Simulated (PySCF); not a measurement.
**C2H4I2 (1,2-diiodoethane): levels of theory compared**

Aim: a comparison of 3 runs (HF/STO-3G, HF/3-21G, PBE/def2-SVP) of C2H4I2 (1,2-diiodoethane). 

The calculation is run with PySCF 2.14.0.

## (1) The structure to begin with

C2H4I2: 8 atoms, total charge 0, spin state singlet. As SMILES, `ICCI`. Geometry: relaxed at PBE0-D4/def2-TZVP. This is one conformer, not always the lowest.

Bond lengths: I1–C2 2.154 Å, C2–C3 1.495 Å, C3–I4 2.154 Å, C2–H5 1.087 Å, C2–H6 1.087 Å, C3–H7 1.087 Å, C3–H8 1.087 Å. Some angles: I1–C2–C3 109.3°, C2–C3–I4 109.3°, I1–C2–H5 105.6°, I1–C2–H6 105.6°, C3–C2–H5 112.9°, C3–C2–H6 112.9°, C2–C3–H7 112.9°, C2–C3–H8 112.9°, I4–C3–H7 105.6°, I4–C3–H8 105.6°.

## (2) Energy and gradient at HF/STO-3G (run 1)

The input, job.py:

```python
from pyscf import gto, scf

system = gto.M(
    atom='''
I       -1.435820       1.715660      -1.122080
C        0.245030       0.554940      -0.437170
C       -0.245030      -0.554990       0.437100
I        1.435860      -1.715340       1.122510
H        0.739580       0.197190      -1.336260
H        0.888660       1.254410       0.089510
H       -0.739830      -0.197230       1.336040
H       -0.888440      -1.254620      -0.089660
''',
    verbose=4,
    max_memory=1860,
    charge=0,
    spin=0,
    basis='sto-3g',
)

mf = scf.RHF(system)
mf.conv_tol = 1e-10
mf.kernel()
if not mf.converged:
    mf = mf.newton().run(mf.mo_coeff, mf.mo_occ)

etot = mf.e_tot
print('Final energy', etot)
grad = mf.nuc_grad_method().kernel()
mf.analyze()
```

The run is started by

```sh
$ OMP_NUM_THREADS=1 python job.py
```

Standard output:

```text
PySCF version 2.14.0

[... 84 lines left out ...]
MO #3   energy= -177.16307061553   occ= 2
[... 12 lines left out ...]
MO #16  energy= -32.543413763299   occ= 2
[... 12 lines left out ...]
MO #29  energy= -11.1037684494829  occ= 2
[... 12 lines left out ...]
MO #42  energy= -1.96453578426386  occ= 2
[... 12 lines left out ...]
MO #55  energy= -0.525695197073652 occ= 2
[... 12 lines left out ...]
MO #68  energy= 0.755341384000824  occ= 0
[... 79 lines left out ...]
Dipole moment(X, Y, Z, Debye): -0.00002, -0.00034, -0.00043
```

It took 20 s on 1 thread of Intel Xeon at 2.50GHz (Skylake/Cascade Lake), shared host; peak memory 0.14 GiB.

## (3) Energy and gradient at HF/3-21G (run 2)

The input, job.py:

```python
# 1,2-diiodoethane
from pyscf import gto, scf

system = gto.M(
    atom=[
    ('I', (-1.435820, 1.715660, -1.122080)),
    ('C', (0.245030, 0.554940, -0.437170)),
    ('C', (-0.245030, -0.554990, 0.437100)),
    ('I', (1.435860, -1.715340, 1.122510)),
    ('H', (0.739580, 0.197190, -1.336260)),
    ('H', (0.888660, 1.254410, 0.089510)),
    ('H', (-0.739830, -0.197230, 1.336040)),
    ('H', (-0.888440, -1.254620, -0.089660)),
],
    spin=0,
    max_memory=1860,
    charge=0,
    verbose=4,
    basis='3-21g',
)

mf = scf.RHF(system)
mf.conv_tol = 1e-10
mf.kernel()
if not mf.converged:
    mf = mf.newton().run(mf.mo_coeff, mf.mo_occ)

etot = mf.e_tot
print('E = %.10f Eh' % etot)
grad = mf.nuc_grad_method().kernel()
mf.analyze()
```

The run is started by

```sh
$ OMP_NUM_THREADS=1 python job.py
```

Standard output:

```text
PySCF version 2.14.0

[... 86 lines left out ...]
MO #3   energy= -180.045024216185  occ= 2
[... 16 lines left out ...]
MO #20  energy= -24.158459993557   occ= 2
[... 16 lines left out ...]
MO #37  energy= -5.3669476001193   occ= 2
[... 16 lines left out ...]
MO #54  energy= -0.598962545068719 occ= 2
[... 16 lines left out ...]
MO #71  energy= 0.56785994238601   occ= 0
[... 16 lines left out ...]
MO #88  energy= 2.10425186056608   occ= 0
[... 99 lines left out ...]
Dipole moment(X, Y, Z, Debye): -0.00001, -0.00031, -0.00040
```

It took 21 s on 1 thread of Intel Xeon at 2.50GHz (Skylake/Cascade Lake), shared host; peak memory 0.18 GiB.

## (4) Energy and gradient at PBE/def2-SVP (core potential) (run 3)

The input, run.py:

```python
# 1,2-diiodoethane
import pyscf.grad
from pyscf import gto, dft

system = gto.M(
    atom='''
I     -1.435820     1.715660    -1.122080
C      0.245030     0.554940    -0.437170
C     -0.245030    -0.554990     0.437100
I      1.435860    -1.715340     1.122510
H      0.739580     0.197190    -1.336260
H      0.888660     1.254410     0.089510
H     -0.739830    -0.197230     1.336040
H     -0.888440    -1.254620    -0.089660
''',
    max_memory=1860,
    charge=0,
    spin=0,
    basis='def2-svp',
    ecp={'I': 'def2-svp'},
    verbose=4,
)

myscf = dft.RKS(system)
myscf.xc = 'pbe'
myscf.conv_tol = 1e-10
myscf.grids.level = 5
myscf.kernel()
if not myscf.converged:
    myscf = myscf.newton().run(myscf.mo_coeff, myscf.mo_occ)

e_final = myscf.e_tot
print('Final energy', e_final)
grad = myscf.Gradients().kernel()
myscf.analyze()
```

The run is started by

```sh
$ OMP_NUM_THREADS=1 python run.py
```

Standard output:

```text
PySCF version 2.14.0

[... 110 lines left out ...]
MO #5   energy= -4.68017339792388  occ= 2
[... 18 lines left out ...]
MO #24  energy= -0.556560040690769 occ= 2
[... 18 lines left out ...]
MO #43  energy= 0.281167231589975  occ= 0
[... 18 lines left out ...]
MO #62  energy= 0.60274323186252   occ= 0
[... 18 lines left out ...]
MO #81  energy= 1.8402216630851    occ= 0
[... 18 lines left out ...]
MO #100 energy= 55.7319141968294   occ= 0
[... 111 lines left out ...]
Dipole moment(X, Y, Z, Debye): -0.00017, -0.00014, -0.00034
```

Wall time 81 s (1 thread of Intel Xeon at 2.50GHz (Skylake/Cascade Lake), shared host); peak memory 0.99 GiB.

## (5) The series

| run | level | core potential | integration grid | energy (Eh) | dipole moment (D) | HOMO energy (eV) | LUMO energy (eV) | wall time |
| --- | --- | --- | --- | --- | --- | --- | --- | --- |
| 1 | HF/STO-3G | – | – | -13778.528357 | 0.00 | -7.53 | 6.73 | 20 s |
| 2 | HF/3-21G | – | – | -13852.246377 | 0.00 | -9.81 | 2.46 | 21 s |
| 3 | PBE/def2-SVP (core potential) | def2-svp | 5 | -673.824809 | 0.00 | -6.21 | -2.24 | 81 s |

## (6) Summary of results

| quantity | value |
| --- | --- |
| run 3: total energy | -673.82481 Eh |
| run 3: dipole moment | 0.00 D |
| run 3: HOMO energy | -6.21 eV |
| run 3: LUMO energy | -2.24 eV |
| run 3: HOMO–LUMO gap | 3.96 eV |
| run 3: largest force on an atom | 0.628 eV/Å |

The HOMO–LUMO gap runs from 3.96 eV (PBE/def2-SVP) to 14.25 eV (HF/STO-3G). The two ends differ in method and basis and core potential. Some runs of one species differ in core potentials or relativity; totals across that change don't compare. In run 1 the basis is minimal, so the values are rough. In runs 1, 2 relativity is left out where basis or elements ask for it. All runs together took 2 min, the longest 81 s.
